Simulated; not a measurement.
# CoP2: structure types compared, part 3 of 3

2 trial structures of CoP2 are relaxed, then compared.

DFT PBE, scalar-relativistic, plane waves, PAW. The steps go on from the part before.

### 7 Relaxing cell and atoms (candidate B)

Contents of input.yaml:

```yaml
crystal:
  lattice:
    - [4.1311442119, 0.0, 0.0]
    - [-2.065572106, 3.5776758342, 0.0]
    - [0.0, 0.0, 2.4985231238]
  atoms:
    - { symbol: Co, position: [0.0, 0.0, 0.0] }
    - { symbol: P, position: [0.3333333333, 0.6666666667, 0.5] }
    - { symbol: P, position: [0.6666666667, 0.3333333333, 0.5] }
basis:
  ecutwfc: 420
kpoints:
  mp_grid: { grid: [12, 12, 18] }
hamiltonian:
  xc: pbe
scf:
  occupations: { method: gaussian, width: 0.1 }
output:
  forces: true
  stress: true
  eigenvalues: true
relax:
  adjacent_minimum: "off"
  f_tol: 0.01
  max_steps: 80
  cell: { stress_tol: 0.05 }
```

Run with:

```
$ dft run input.yaml --threads 1 --pin off --max-ram 2560MiB --backend cpu --events-out ev --progress --plain --runs-dir out
```

The log of the run, shortened:

```text
Warning: RAYON_NUM_THREADS=1 ignored (pool sized by the plan → 1); use --threads N
[...]
Pseudopotentials: kind: paw
Pseudopotential: Co, paw, valence charge 17, recommended cutoff 420 eV (normal), Co.paw
Pseudopotential: P, paw, valence charge 5, recommended cutoff 420 eV (normal), P.paw
Functional definition: PBE
[...]
Crystal: 3 atoms, lattice volume = 36.928 Å³
[...]
  cell:  # Å, volume = 37.0862 Å³
    - [4.125355459014476, 2.8826970480155102e-11, -3.047576371825785e-30]
    - [-2.062677729532203, 3.572662627132937, -3.778066391349499e-19]
    - [5.177969598143272e-34, -2.6384688494797535e-19, 2.516283300292205]
  atoms:
    - { symbol: Co, position: [1.5779170688219135e-34, -3.9925306492068806e-34, -2.781904613015566e-68] }
    - { symbol: P, position: [0.3333333333333333, 0.6666666666666666, 0.4999999999999999] }
    - { symbol: P, position: [0.6666666666666667, 0.3333333333333333, 0.4999999999999999] }
```

Run time: 33 s. Hardware: 1 thread of Arm Neoverse V1, shared host; peak memory 0.4 GiB.

The steps of the relaxation:

| step | E - E(step 1) (eV/cell) | largest force component (eV/Å) | pressure (GPa) | volume (Å³) |
| --- | --- | --- | --- | --- |
| 1 | 0.0000 | 0.0000 | 0.52 | 36.93 |
| 2 | -0.0007 | 0.0000 | 0.24 | 37.01 |
| 3 | -0.0012 | 0.0000 | 0.00 | 37.09 |
| 4 | -0.0013 | 0.0000 | 0.00 | 37.09 |

Step 1 is the start. Step 4 repeats the geometry before it on a plane-wave basis chosen anew for that cell, so its energy need not be comparable with the rows above.

|  | before | after | change |
| --- | --- | --- | --- |
| a (Å) | 4.131 | 4.125 | -0.1 % |
| b (Å) | 4.131 | 4.125 | -0.1 % |
| c (Å) | 2.499 | 2.516 | +0.7 % |
| volume (Å³/atom) | 12.31 | 12.36 | +0.4 % |
| shortest distance (Å) | 2.385 | 2.382 | -0.1 % |
| space group (0.01 Å) | P6/mmm | P6/mmm | same |

Forces and stress were held to the start's 24 operations: a distortion of lower symmetry was not tested.

### 8 What came out

What follows sums up all 3 parts.

Formation energies count from the elements, computed with the same settings in runs not shown here.

```
candidate                         start  space group at the end  atoms  volume (Å³/atom)  energy above the lowest (meV/atom)  gap on the mesh (eV)  formation energy (eV/atom)
        B   AlB2 type (P6/mmm, No. 191)                  P6/mmm      3             12.36                                 0.0                  0.00                      +0.517
        A  ThCu2 type (P6/mmm, No. 191)                  P6/mmm      3             12.36                                 0.7                  0.00                      +0.517
```

What this shows: B and A end within 0.7 meV/atom of each other in the same space group, most likely the same structure. The ranking holds among these candidates alone. The lowest formation energy here, +0.52 eV/atom, is positive, so the elements lie lower than the structures tried; another structure of the compound can lie lower. 
